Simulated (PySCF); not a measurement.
# C₂H₉BS: core binding energies at several levels of theory

How much do the core binding energies of C₂H₉BS (`[BH3-][S+](C)C`) depend on the level of theory, and what does each level cost?

The runs use PySCF 2.14.0, with density-fitted response routines of our own; the level of theory stands in each step. All values are computed, except where a source is named. Atoms count from 0, in the outputs and in this text.

## Step 1: Starting geometry

13 atoms, charge 0, multiplicity 1; geometry from: GFN2-xTB. The atoms were then displaced at random by about 0.01 Å, so the start is not that level's minimum.

Bonds of the start (Å): B0–S1 1.95, S1–C2 1.81, S1–C3 1.80, B0–H4 1.20, B0–H5 1.18, B0–H6 1.20, C2–H7 1.09, C2–H8 1.08, C2–H9 1.11, C3–H10 1.06, C3–H11 1.08, C3–H12 1.15.

## Step 2: Geometry optimisation at PBE0-D3(BJ)/def2-SVP

The job: settings as JSON, then the geometry in Å.

```
{"job": {"xc": "PBE0", "basis": "def2-SVP", "d3": "d3bj", "grid": 1, "shake": 0.01, "kind": "geom"}, "charge": 0, "multiplicity": 1}
B     -0.454390     1.622820     0.337730
S     -0.217380    -0.215030     0.935890
C      1.481650    -0.511620     0.397440
C     -1.029180    -1.125950    -0.385420
H     -0.128210     1.639540    -0.813500
H      0.211090     2.287590     1.056700
H     -1.624670     1.835060     0.491400
H      1.661440    -0.098150    -0.595350
H      1.704960    -1.569710     0.447600
H      2.145090     0.005180     1.117850
H     -0.816000    -0.698810    -1.335420
H     -0.772480    -2.173970    -0.328190
H     -2.156110    -1.013840    -0.215660
```

The run is started by

```console
> OMP_NUM_THREADS=1 python probes_run.py task.json out
```

The driver reads the jobs from task.json and runs them one after another.

Standard output:

```text
step   0  E = -504.17306360  max force = 0.045041
step   1  E = -504.17755774  max force = 0.008989
step   2  E = -504.17840780  max force = 0.002283
step   3  E = -504.17854564  max force = 0.000657
step   4  E = -504.17858136  max force = 0.000380
step   5  E = -504.17862064  max force = 0.000790
step   6  E = -504.17863575  max force = 0.000563
step   7  E = -504.17864154  max force = 0.000170
optimisation converged
```

Run time: 26 s. Hardware: 1 thread of Arm Neoverse V1, shared host; peak memory 0.44 GiB.

Along the way:

| step | energy from step 0 (eV) | largest force component (eV/Å) |
| --- | --- | --- |
| 0 | 0.0000 | 2.3161 |
| 1 | -0.1223 | 0.4622 |
| 2 | -0.1454 | 0.1174 |
| 3 | -0.1492 | 0.0338 |
| 4 | -0.1501 | 0.0195 |
| 5 | -0.1512 | 0.0406 |
| 6 | -0.1516 | 0.0290 |
| 7 | -0.1518 | 0.0087 |

Distances of close pairs at the start and the end, largest changes first:

| bond | before (Å) | after (Å) | change (Å) |
| --- | --- | --- | --- |
| C3–H12 | 1.145 | 1.098 | -0.047 |
| B0–H5 | 1.184 | 1.221 | +0.037 |
| C3–H10 | 1.063 | 1.099 | +0.036 |
| B0–H4 | 1.197 | 1.223 | +0.027 |
| B0–H6 | 1.199 | 1.221 | +0.022 |
| C3–H11 | 1.081 | 1.099 | +0.018 |
| C2–H8 | 1.083 | 1.099 | +0.016 |
| C2–H9 | 1.107 | 1.098 | -0.010 |

The end geometry stands in the next job.

| at the end point | value |
| --- | --- |
| point group (found at 0.08 Å tolerance) | Cs |
| rotational constants (GHz, main isotopes) | 6.072, 5.642, 3.655 |
| dipole moment (D) | 4.88 |

## Step 3: Core holes by ΔSCF: SCAN, X2C

The job: settings as JSON, then the geometry in Å.

```
{"job": {"kind": "xps"}, "charge": 0, "multiplicity": 1}
B     -0.351571     1.680528     0.373767
S     -0.118713    -0.176617     0.887762
C      1.504490    -0.597025     0.236672
C     -1.172543    -1.077656    -0.257695
H     -0.129975     1.714742    -0.828795
H      0.471737     2.253751     1.070067
H     -1.506775     1.908490     0.696160
H      1.567074    -0.296955    -0.818865
H      1.694571    -1.672022     0.359126
H      2.233913    -0.021338     0.821159
H     -0.975613    -0.739311    -1.284940
H     -1.005875    -2.158592    -0.154308
H     -2.208256    -0.834323     0.013020
```

Method: delta-SCF UKS SCAN, pcX-2 on the ionised atom, pcseg-1 elsewhere, spin-free X2C.

Standard output:

```text
ground state, core basis on atom 0 (B), 136 functions
  cycle   1  E = -505.51902741  |g| = 4.57e-01
  cycle   2  E = -505.48965410  |g| = 5.47e-01
  cycle   3  E = -505.58829694  |g| = 6.17e-02
  cycle   4  E = -505.58909098  |g| = 2.03e-02
  cycle   5  E = -505.58915504  |g| = 9.84e-03
  cycle   6  E = -505.58917645  |g| = 4.95e-03
  cycle   7  E = -505.58918220  |g| = 8.03e-04
  cycle   8  E = -505.58918056  |g| = 2.68e-04
  E(ground) = -505.60941221 Eh
hole in B 1s of atom 0
  cycle   1  E = -498.04701109  |g| = 1.17e+00
  cycle   2  E = -497.34555152  |g| = 1.53e+00
  cycle   3  E = -498.41684780  |g| = 2.98e-01
  cycle   4  E = -498.45918372  |g| = 1.37e-01
  cycle   5  E = -498.46986352  |g| = 2.57e-02
  cycle   6  E = -498.47018964  |g| = 8.60e-03
  cycle   7  E = -498.47024398  |g| = 4.28e-03
  cycle   8  E = -498.47025614  |g| = 1.99e-03
  cycle   9  E = -498.47026023  |g| = 1.45e-03
  cycle  10  E = -498.47026215  |g| = 2.63e-04
  E(ion) = -498.49136022 Eh   <S^2> = 0.7763   hole on atom = 1.000   binding energy = 193.692 eV
ground state, core basis on atom 1 (S), 147 functions
  cycle   1  E = -505.75125755  |g| = 4.05e-01
  cycle   2  E = -505.75120349  |g| = 4.12e-02
  cycle   3  E = -505.75076729  |g| = 5.33e-02
  cycle   4  E = -505.75157406  |g| = 6.28e-03
  cycle   5  E = -505.75158407  |g| = 7.94e-04
  cycle   6  E = -505.75158295  |g| = 1.64e-04
  E(ground) = -505.75530122 Eh
hole in S 1s of atom 1
  cycle   1  E = -413.45896297  |g| = 5.08e+00
  cycle   2  E = -412.76256717  |g| = 2.61e+00
  cycle   3  E = -413.30665666  |g| = 1.49e+00
  cycle   4  E = -414.63393337  |g| = 2.81e-01
  cycle   5  E = -414.66550336  |g| = 1.03e-01
  cycle   6  E = -414.67141176  |g| = 3.46e-02
  cycle   7  E = -414.67193777  |g| = 1.22e-02
  cycle   8  E = -414.67199966  |g| = 4.54e-03
  cycle   9  E = -414.67201031  |g| = 1.44e-03
  cycle  10  E = -414.67201188  |g| = 3.29e-04
  E(ion) = -414.66850000 Eh   <S^2> = 0.7518   hole on atom = 1.000   binding energy = 2478.598 eV
hole in S 2p of atom 1
  cycle   1  E = -499.02046459  |g| = 1.54e+00
  cycle   2  E = -498.26919456  |g| = 1.73e+00
  cycle   3  E = -499.33158581  |g| = 4.49e-01
  cycle   4  E = -499.45331509  |g| = 1.24e-01
  cycle   5  E = -499.45924352  |g| = 6.87e-02
  cycle   6  E = -499.46168615  |g| = 1.32e-02
  cycle   7  E = -499.46176994  |g| = 6.22e-03
  cycle   8  E = -499.46179271  |g| = 1.57e-03
  cycle   9  E = -499.46179408  |g| = 6.42e-04
  cycle  10  E = -499.46179505  |g| = 2.46e-04
  E(ion) = -499.47283949 Eh   <S^2> = 0.7532   hole on atom = 1.001   binding energy = 170.954 eV
  2p3/2 = 170.724 eV   2p1/2 = 171.975 eV
ground state, core basis on atom 2 (C), 136 functions
  cycle   1  E = -505.59712065  |g| = 6.52e-02
  cycle   2  E = -505.59678049  |g| = 4.90e-02
  cycle   3  E = -505.59726091  |g| = 2.43e-02
  cycle   4  E = -505.59741686  |g| = 2.73e-03
  cycle   5  E = -505.59741735  |g| = 5.01e-04
  cycle   6  E = -505.59741942  |g| = 9.94e-05
  E(ground) = -505.61628361 Eh
hole in C 1s of atom 2
  cycle   1  E = -494.30078935  |g| = 1.50e+00
  cycle   2  E = -492.91088167  |g| = 2.12e+00
  cycle   3  E = -494.72884884  |g| = 4.78e-01
  cycle   4  E = -494.82170777  |g| = 2.71e-01
  cycle   5  E = -494.86942787  |g| = 7.26e-02
  cycle   6  E = -494.87189935  |g| = 1.95e-02
  cycle   7  E = -494.87213225  |g| = 6.68e-03
  cycle   8  E = -494.87216602  |g| = 2.71e-03
  cycle   9  E = -494.87217549  |g| = 1.63e-03
  cycle  10  E = -494.87217801  |g| = 7.72e-04
  cycle  11  E = -494.87217753  |g| = 2.64e-04
  E(ion) = -494.89156356 Eh   <S^2> = 0.7751   hole on atom = 1.000   binding energy = 291.834 eV
```

Wall time 20 s (1 thread of Arm Neoverse V1, shared host); peak memory 0.48 GiB.

The holes in one table. −ε is the ground-state orbital energy:

| hole | stands for | environment | ΔSCF (eV; 2p as the shell's mean) | −ε (eV) | ⟨S²⟩ |
| --- | --- | --- | --- | --- | --- |
| B1s on B0 | B0 | boron bonded to S, 3 H | 193.69 | 178.3 | 0.776 |
| S1s on S1 | S1 | sulfur bonded to 2 C, B | 2478.60 | 2416.4 | 0.752 |
| S2p on S1 | S1 | sulfur bonded to 2 C, B | 171.14 | 159.5 | 0.753 |
| C1s on C2 | C2, C3 | methyl carbon bonded to S | 291.83 | 275.0 | 0.775 |

Each hole run stands for the others of its class of like atoms.

With the spin-orbit splitting: S1 2p3/2 170.72, 2p1/2 171.98 eV. The table gives each 2p level as the mean over the whole 2p shell (two parts 2p3/2, one part 2p1/2), which differs a little from the single hole in the log.

## Step 4: Core holes by ΔSCF: B3LYP, X2C

Settings changed since step 3:

```diff
@@ -1,2 +1,2 @@
-{"job": {"kind": "xps"}, "charge": 0, "multiplicity": 1}
+{"job": {"kind": "xps", "xc": "B3LYP"}, "charge": 0, "multiplicity": 1}
 B     -0.351571     1.680528     0.373767
```

Method: delta-SCF UKS B3LYP, pcX-2 on the ionised atom, pcseg-1 elsewhere, spin-free X2C.

Standard output:

```text
ground state, core basis on atom 0 (B), 136 functions
  cycle   1  E = -505.61595822  |g| = 3.75e-01
  cycle   2  E = -505.61438386  |g| = 3.89e-01
  cycle   3  E = -505.66514942  |g| = 2.98e-02
  cycle   4  E = -505.66538869  |g| = 1.05e-02
  cycle   5  E = -505.66542295  |g| = 2.45e-03
  cycle   6  E = -505.66542399  |g| = 7.51e-04
  cycle   7  E = -505.66542585  |g| = 1.58e-04
  E(ground) = -505.66486542 Eh
hole in B 1s of atom 0
  cycle   1  E = -498.10608445  |g| = 1.17e+00
  cycle   2  E = -497.61372914  |g| = 1.41e+00
  cycle   3  E = -498.49984877  |g| = 2.57e-01
  cycle   4  E = -498.53256123  |g| = 9.47e-02
  cycle   5  E = -498.53765596  |g| = 1.88e-02
  cycle   6  E = -498.53785406  |g| = 4.40e-03
  cycle   7  E = -498.53786464  |g| = 1.70e-03
  cycle   8  E = -498.53786865  |g| = 8.67e-04
  cycle   9  E = -498.53787013  |g| = 2.68e-04
  E(ion) = -498.53738093 Eh   <S^2> = 0.7610   hole on atom = 1.000   binding energy = 193.949 eV
ground state, core basis on atom 1 (S), 147 functions
  cycle   1  E = -505.81188600  |g| = 2.24e-01
  cycle   2  E = -505.81198193  |g| = 4.35e-02
  cycle   3  E = -505.81202472  |g| = 2.94e-02
  cycle   4  E = -505.81219167  |g| = 4.55e-03
  cycle   5  E = -505.81219737  |g| = 5.36e-04
  cycle   6  E = -505.81219804  |g| = 9.63e-05
  E(ground) = -505.81170312 Eh
hole in S 1s of atom 1
  cycle   1  E = -413.59884025  |g| = 5.14e+00
  cycle   2  E = -413.56240267  |g| = 2.38e+00
  cycle   3  E = -414.21588048  |g| = 1.06e+00
  cycle   4  E = -414.76886270  |g| = 2.57e-01
  cycle   5  E = -414.80045608  |g| = 6.53e-02
  cycle   6  E = -414.80256619  |g| = 2.26e-02
  cycle   7  E = -414.80280931  |g| = 3.89e-03
  cycle   8  E = -414.80281606  |g| = 9.41e-04
  cycle   9  E = -414.80281657  |g| = 1.85e-04
  E(ion) = -414.80236965 Eh   <S^2> = 0.7516   hole on atom = 1.000   binding energy = 2476.490 eV
hole in S 2p of atom 1
  cycle   1  E = -499.10744829  |g| = 1.53e+00
  cycle   2  E = -498.81127606  |g| = 1.45e+00
  cycle   3  E = -499.48739880  |g| = 2.90e-01
  cycle   4  E = -499.53577557  |g| = 7.66e-02
  cycle   5  E = -499.53864310  |g| = 2.08e-02
  cycle   6  E = -499.53888187  |g| = 2.46e-03
  cycle   7  E = -499.53888354  |g| = 8.33e-04
  cycle   8  E = -499.53888400  |g| = 3.51e-04
  E(ion) = -499.53841427 Eh   <S^2> = 0.7519   hole on atom = 1.001   binding energy = 170.705 eV
  2p3/2 = 170.408 eV   2p1/2 = 171.638 eV
ground state, core basis on atom 2 (C), 136 functions
  cycle   1  E = -505.67168568  |g| = 4.21e-02
  cycle   2  E = -505.67166646  |g| = 1.57e-02
  cycle   3  E = -505.67166944  |g| = 1.51e-02
  cycle   4  E = -505.67172963  |g| = 8.91e-04
  cycle   5  E = -505.67173002  |g| = 1.78e-04
  E(ground) = -505.67140768 Eh
hole in C 1s of atom 2
  cycle   1  E = -494.38003145  |g| = 1.51e+00
  cycle   2  E = -493.48264647  |g| = 1.94e+00
  cycle   3  E = -494.87664924  |g| = 3.47e-01
  cycle   4  E = -494.92826345  |g| = 1.51e-01
  cycle   5  E = -494.94288116  |g| = 3.56e-02
  cycle   6  E = -494.94354534  |g| = 7.63e-03
  cycle   7  E = -494.94357981  |g| = 2.58e-03
  cycle   8  E = -494.94358481  |g| = 1.18e-03
  cycle   9  E = -494.94358577  |g| = 4.35e-04
  E(ion) = -494.94320226 Eh   <S^2> = 0.7619   hole on atom = 1.000   binding energy = 291.929 eV
```

It took 20 s on 1 thread of Arm Neoverse V1, shared host; peak memory 0.57 GiB.

The holes in one table. −ε is the ground-state orbital energy:

| hole | stands for | environment | ΔSCF (eV; 2p as the shell's mean) | −ε (eV) | ⟨S²⟩ |
| --- | --- | --- | --- | --- | --- |
| B1s on B0 | B0 | boron bonded to S, 3 H | 193.95 | 182.0 | 0.761 |
| S1s on S1 | S1 | sulfur bonded to 2 C, B | 2476.49 | 2426.6 | 0.752 |
| S2p on S1 | S1 | sulfur bonded to 2 C, B | 170.82 | 161.8 | 0.752 |
| C1s on C2 | C2, C3 | methyl carbon bonded to S | 291.93 | 278.4 | 0.762 |

Each hole run stands for the others of its class of like atoms.

With the spin-orbit splitting: S1 2p3/2 170.41, 2p1/2 171.64 eV. The table gives each 2p level as the mean over the whole 2p shell (two parts 2p3/2, one part 2p1/2), which differs a little from the single hole in the log.

## Step 5: Core-electron binding energies: PBE0, X2C

Settings changed since step 4:

```diff
@@ -1,2 +1,2 @@
-{"job": {"kind": "xps", "xc": "B3LYP"}, "charge": 0, "multiplicity": 1}
+{"job": {"kind": "xps", "xc": "PBE0"}, "charge": 0, "multiplicity": 1}
 B     -0.351571     1.680528     0.373767
```

With the program's defaults for keys left out, this is: delta-SCF UKS PBE0, pcX-2 on the ionised atom, pcseg-1 elsewhere, spin-free X2C.

Standard output:

```text
ground state, core basis on atom 0 (B), 136 functions
  cycle   1  E = -505.31136054  |g| = 3.39e-01
  cycle   2  E = -505.31719838  |g| = 3.23e-01
  cycle   3  E = -505.35258217  |g| = 2.72e-02
  cycle   4  E = -505.35278081  |g| = 9.38e-03
  cycle   5  E = -505.35280524  |g| = 2.20e-03
  cycle   6  E = -505.35280763  |g| = 6.84e-04
  cycle   7  E = -505.35280655  |g| = 1.24e-04
  E(ground) = -505.35216782 Eh
hole in B 1s of atom 0
  cycle   1  E = -497.82001788  |g| = 1.18e+00
  cycle   2  E = -497.46334471  |g| = 1.29e+00
  cycle   3  E = -498.21536857  |g| = 2.46e-01
  cycle   4  E = -498.24650548  |g| = 8.16e-02
  cycle   5  E = -498.25028434  |g| = 1.59e-02
  cycle   6  E = -498.25043260  |g| = 3.84e-03
  cycle   7  E = -498.25044377  |g| = 1.66e-03
  cycle   8  E = -498.25044842  |g| = 9.11e-04
  cycle   9  E = -498.25044985  |g| = 3.11e-04
  E(ion) = -498.24989780 Eh   <S^2> = 0.7665   hole on atom = 1.000   binding energy = 193.263 eV
ground state, core basis on atom 1 (S), 147 functions
  cycle   1  E = -505.50056558  |g| = 2.78e-01
  cycle   2  E = -505.50065016  |g| = 3.50e-02
  cycle   3  E = -505.50066103  |g| = 2.65e-02
  cycle   4  E = -505.50080010  |g| = 3.48e-03
  cycle   5  E = -505.50080459  |g| = 4.49e-04
  E(ground) = -505.50033197 Eh
hole in S 1s of atom 1
  cycle   1  E = -413.30909657  |g| = 5.14e+00
  cycle   2  E = -413.47673444  |g| = 2.21e+00
  cycle   3  E = -414.07853745  |g| = 9.17e-01
  cycle   4  E = -414.48735926  |g| = 2.19e-01
  cycle   5  E = -414.51082318  |g| = 5.23e-02
  cycle   6  E = -414.51217937  |g| = 1.65e-02
  cycle   7  E = -414.51230899  |g| = 2.51e-03
  cycle   8  E = -414.51231184  |g| = 6.83e-04
  cycle   9  E = -414.51231211  |g| = 1.69e-04
  E(ion) = -414.51189234 Eh   <S^2> = 0.7517   hole on atom = 1.000   binding energy = 2475.922 eV
hole in S 2p of atom 1
  cycle   1  E = -498.80190017  |g| = 1.52e+00
  cycle   2  E = -498.62436568  |g| = 1.33e+00
  cycle   3  E = -499.19123839  |g| = 2.62e-01
  cycle   4  E = -499.23032494  |g| = 6.44e-02
  cycle   5  E = -499.23233342  |g| = 1.75e-02
  cycle   6  E = -499.23249835  |g| = 2.35e-03
  cycle   7  E = -499.23250155  |g| = 8.72e-04
  cycle   8  E = -499.23250132  |g| = 2.95e-04
  E(ion) = -499.23205594 Eh   <S^2> = 0.7523   hole on atom = 1.001   binding energy = 170.568 eV
  2p3/2 = 170.269 eV   2p1/2 = 171.494 eV
ground state, core basis on atom 2 (C), 136 functions
  cycle   1  E = -505.35951071  |g| = 5.77e-02
  cycle   2  E = -505.35950326  |g| = 1.32e-02
  cycle   3  E = -505.35949212  |g| = 1.46e-02
  cycle   4  E = -505.35954822  |g| = 7.83e-04
  cycle   5  E = -505.35954984  |g| = 1.29e-04
  E(ground) = -505.35911746 Eh
hole in C 1s of atom 2
  cycle   1  E = -494.08803119  |g| = 1.51e+00
  cycle   2  E = -493.41345030  |g| = 1.78e+00
  cycle   3  E = -494.59389555  |g| = 3.26e-01
  cycle   4  E = -494.64104235  |g| = 1.21e-01
  cycle   5  E = -494.65017453  |g| = 2.92e-02
  cycle   6  E = -494.65063035  |g| = 6.46e-03
  cycle   7  E = -494.65065833  |g| = 2.37e-03
  cycle   8  E = -494.65066464  |g| = 1.17e-03
  cycle   9  E = -494.65066547  |g| = 4.49e-04
  E(ion) = -494.65020299 Eh   <S^2> = 0.7658   hole on atom = 1.000   binding energy = 291.404 eV
```

It took 19 s on 1 thread of Arm Neoverse V1, shared host; peak memory 0.55 GiB.

The holes in one table. −ε is the ground-state orbital energy:

| hole | stands for | environment | ΔSCF (eV; 2p as the shell's mean) | −ε (eV) | ⟨S²⟩ |
| --- | --- | --- | --- | --- | --- |
| B1s on B0 | B0 | boron bonded to S, 3 H | 193.26 | 182.9 | 0.766 |
| S1s on S1 | S1 | sulfur bonded to 2 C, B | 2475.92 | 2431.3 | 0.752 |
| S2p on S1 | S1 | sulfur bonded to 2 C, B | 170.68 | 163.0 | 0.752 |
| C1s on C2 | C2, C3 | methyl carbon bonded to S | 291.40 | 279.7 | 0.766 |

Each hole run stands for the others of its class of like atoms.

With the spin-orbit splitting: S1 2p3/2 170.27, 2p1/2 171.49 eV. The table gives each 2p level as the mean over the whole 2p shell (two parts 2p3/2, one part 2p1/2), which differs a little from the single hole in the log.

## Step 6: X-ray photoelectron lines: PBE, X2C

Settings changed since step 5:

```diff
@@ -1,2 +1,2 @@
-{"job": {"kind": "xps", "xc": "PBE0"}, "charge": 0, "multiplicity": 1}
+{"job": {"kind": "xps", "xc": "PBE"}, "charge": 0, "multiplicity": 1}
 B     -0.351571     1.680528     0.373767
```

Method: delta-SCF UKS PBE, pcX-2 on the ionised atom, pcseg-1 elsewhere, spin-free X2C.

Standard output:

```text
ground state, core basis on atom 0 (B), 136 functions
  cycle   1  E = -505.21200038  |g| = 4.96e-01
  cycle   2  E = -505.13553474  |g| = 6.85e-01
  cycle   3  E = -505.29504245  |g| = 5.16e-02
  cycle   4  E = -505.29575660  |g| = 2.20e-02
  cycle   5  E = -505.29590852  |g| = 6.82e-03
  cycle   6  E = -505.29592184  |g| = 1.59e-03
  cycle   7  E = -505.29592093  |g| = 5.12e-04
  cycle   8  E = -505.29592259  |g| = 1.72e-04
  E(ground) = -505.29510183 Eh
hole in B 1s of atom 0
  cycle   1  E = -497.77152580  |g| = 1.18e+00
  cycle   2  E = -496.80162089  |g| = 1.70e+00
  cycle   3  E = -498.14167629  |g| = 3.25e-01
  cycle   4  E = -498.18858643  |g| = 1.68e-01
  cycle   5  E = -498.20456281  |g| = 3.98e-02
  cycle   6  E = -498.20538966  |g| = 9.57e-03
  cycle   7  E = -498.20543684  |g| = 3.29e-03
  cycle   8  E = -498.20544144  |g| = 1.19e-03
  cycle   9  E = -498.20544346  |g| = 1.74e-04
  E(ion) = -498.20474070 Eh   <S^2> = 0.7643   hole on atom = 1.000   binding energy = 192.939 eV
ground state, core basis on atom 1 (S), 147 functions
  cycle   1  E = -505.44445223  |g| = 3.55e-01
  cycle   2  E = -505.44438226  |g| = 5.71e-02
  cycle   3  E = -505.44409925  |g| = 5.76e-02
  cycle   4  E = -505.44481715  |g| = 9.01e-03
  cycle   5  E = -505.44484154  |g| = 1.80e-03
  cycle   6  E = -505.44484439  |g| = 3.11e-04
  E(ground) = -505.44422828 Eh
hole in S 1s of atom 1
  cycle   1  E = -413.29629773  |g| = 5.18e+00
  cycle   2  E = -411.69378597  |g| = 3.06e+00
  cycle   3  E = -411.87739079  |g| = 2.01e+00
  cycle   4  E = -414.46005817  |g| = 2.95e-01
  cycle   5  E = -414.49251179  |g| = 1.60e-01
  cycle   6  E = -414.50641942  |g| = 3.62e-02
  cycle   7  E = -414.50710524  |g| = 1.06e-02
  cycle   8  E = -414.50719103  |g| = 3.84e-03
  cycle   9  E = -414.50719848  |g| = 1.25e-03
  cycle  10  E = -414.50719969  |g| = 1.75e-04
  E(ion) = -414.50664828 Eh   <S^2> = 0.7512   hole on atom = 1.000   binding energy = 2474.538 eV
hole in S 2p of atom 1
  cycle   1  E = -498.76060938  |g| = 1.54e+00
  cycle   2  E = -497.38876640  |g| = 2.08e+00
  cycle   3  E = -498.99378691  |g| = 5.42e-01
  cycle   4  E = -499.17227175  |g| = 1.92e-01
  cycle   5  E = -499.18582399  |g| = 1.20e-01
  cycle   6  E = -499.19323412  |g| = 1.51e-02
  cycle   7  E = -499.19336756  |g| = 6.75e-03
  cycle   8  E = -499.19339029  |g| = 1.11e-03
  cycle   9  E = -499.19339181  |g| = 1.94e-04
  E(ion) = -499.19280651 Eh   <S^2> = 0.7514   hole on atom = 1.001   binding energy = 170.110 eV
  2p3/2 = 169.831 eV   2p1/2 = 171.071 eV
ground state, core basis on atom 2 (C), 136 functions
  cycle   1  E = -505.30241805  |g| = 7.22e-02
  cycle   2  E = -505.30234195  |g| = 2.21e-02
  cycle   3  E = -505.30218749  |g| = 3.23e-02
  cycle   4  E = -505.30246860  |g| = 1.98e-03
  cycle   5  E = -505.30247052  |g| = 4.35e-04
  E(ground) = -505.30193769 Eh
hole in C 1s of atom 2
  cycle   1  E = -494.04562303  |g| = 1.52e+00
  cycle   2  E = -491.93171604  |g| = 2.46e+00
  cycle   3  E = -494.41813781  |g| = 5.29e-01
  cycle   4  E = -494.49920140  |g| = 3.92e-01
  cycle   5  E = -494.60628950  |g| = 8.34e-02
  cycle   6  E = -494.60964852  |g| = 3.06e-02
  cycle   7  E = -494.61020943  |g| = 7.20e-03
  cycle   8  E = -494.61024236  |g| = 1.63e-03
  cycle   9  E = -494.61024377  |g| = 4.83e-04
  E(ion) = -494.60965309 Eh   <S^2> = 0.7629   hole on atom = 1.000   binding energy = 290.952 eV
```

Run time: 12 s. Hardware: 1 thread of Arm Neoverse V1, shared host; peak memory 0.48 GiB.

The holes in one table. −ε is the ground-state orbital energy:

| hole | stands for | environment | ΔSCF (eV; 2p as the shell's mean) | −ε (eV) | ⟨S²⟩ |
| --- | --- | --- | --- | --- | --- |
| B1s on B0 | B0 | boron bonded to S, 3 H | 192.94 | 175.4 | 0.764 |
| S1s on S1 | S1 | sulfur bonded to 2 C, B | 2474.54 | 2404.5 | 0.751 |
| S2p on S1 | S1 | sulfur bonded to 2 C, B | 170.24 | 156.2 | 0.751 |
| C1s on C2 | C2, C3 | methyl carbon bonded to S | 290.95 | 270.4 | 0.763 |

Each hole run stands for the others of its class of like atoms.

With the spin-orbit splitting: S1 2p3/2 169.83, 2p1/2 171.07 eV. The table gives each 2p level as the mean over the whole 2p shell (two parts 2p3/2, one part 2p1/2), which differs a little from the single hole in the log.

(Continued in part 2 of 2.)
